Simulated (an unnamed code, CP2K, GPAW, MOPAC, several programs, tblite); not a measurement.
# What cheap methods get right for CaSn2Te3

Aim: run CaSn2Te3 through methods of unlike cost and see what each gets, and at what price.

Method: no spin polarisation, static lattice; gaps from single points on the cell relaxed beforehand with r²SCAN, in MOPAC, tblite, CP2K, the unnamed code (versions at each run).

## Step 1: The structure to begin with

It takes space group I4/mmm (No. 139, tetragonal). Conventional cell: a = 4.508 Å, b = 4.508 Å, c = 19.228 Å, α = 90.00°, β = 90.00°, γ = 90.00°. Sn (site symmetry 4mm) is surrounded by 6 Te at 3.19 to 3.20 Å. Te (site symmetry 4mm) is surrounded by 5 Sn at 3.19 to 3.20 Å and 1 Ca at 3.21 Å. Around Te (site symmetry 4/mmm) lie 4 Ca at 3.19 Å and 2 Sn at 3.20 Å. Ca (site symmetry 4/mmm) has 6 Te at 3.19 to 3.21 Å in its first shell of neighbours.

Structure file:

```cif
data_structure
_symmetry_space_group_name_H-M 'I4/mmm'
_symmetry_Int_Tables_number 139
_cell_length_a 4.5076
_cell_length_b 4.5076
_cell_length_c 19.2280
_cell_angle_alpha 90.000
_cell_angle_beta 90.000
_cell_angle_gamma 90.000
_cell_volume 390.69
loop_
_atom_site_label
_atom_site_type_symbol
_atom_site_symmetry_multiplicity
_atom_site_Wyckoff_symbol
_atom_site_fract_x
_atom_site_fract_y
_atom_site_fract_z
_atom_site_occupancy
Sn1 Sn 4 e 0.50000 0.50000 0.33345 1
Te1 Te 4 e 0.50000 0.50000 0.16694 1
Te2 Te 2 a 0.00000 0.00000 0.00000 1
Ca1 Ca 2 b 0.50000 0.50000 0.00000 1
```

The structure type (ordered alloy on rocksalt lattice) is imposed and need not be the compound's stable one.

**Question.** The methods are PM6, PM7, GFN1-xTB (tblite), PBE/DZVP, PBE/SZV, coarse PBE, PBE, r2SCAN. What gap does r2SCAN give on this cell, and which other methods (full PBE left aside) come nearest to r2SCAN and farthest in gap, volume and bulk modulus?

```
                                               quantity                                                     value
                                                 r2SCAN                     gap 0.60 eV, 32.56 Å³/atom, B₀ 43 GPa
         gap: nearest and farthest of the other methods  PBE/DZVP, coarse PBE (about 0.09 eV off); PM7 (+4.80 eV)
      volume: nearest and farthest of the other methods                      PBE/DZVP (+2.7 %), PBE/SZV (+11.9 %)
bulk modulus: nearest and farthest of the other methods                          PBE/DZVP (-7 %), PBE/SZV (-10 %)
```

For the gap (full PBE left aside), PBE/DZVP, coarse PBE tie for nearest to r2SCAN; PM7 is farthest. Among the 2 methods compared for the volume (full PBE left aside), PBE/DZVP is nearest to r2SCAN and PBE/SZV farthest. Among the 2 methods compared for the bulk modulus (full PBE left aside), PBE/DZVP is nearest to r2SCAN and PBE/SZV farthest. A minimal basis or a coarse cutoff and mesh shifts results by its own error, so closeness to r2SCAN can be chance. Cluster runs see only the k-points that fold onto the zone centre, so their gaps can miss the band edges. No volume is given for PM6, PM7, GFN1-xTB (tblite), coarse PBE, which can hide a larger miss. CPU times on this cell: r2SCAN, 72 s. r2SCAN is a yardstick, not the truth: it usually gives gaps below the measured ones. Spin-orbit coupling is left out throughout.

Hardware used for the timed runs behind this: 1 to 2 threads of Arm Neoverse V2. The hosts were shared with other jobs. The unnamed code was a development build.
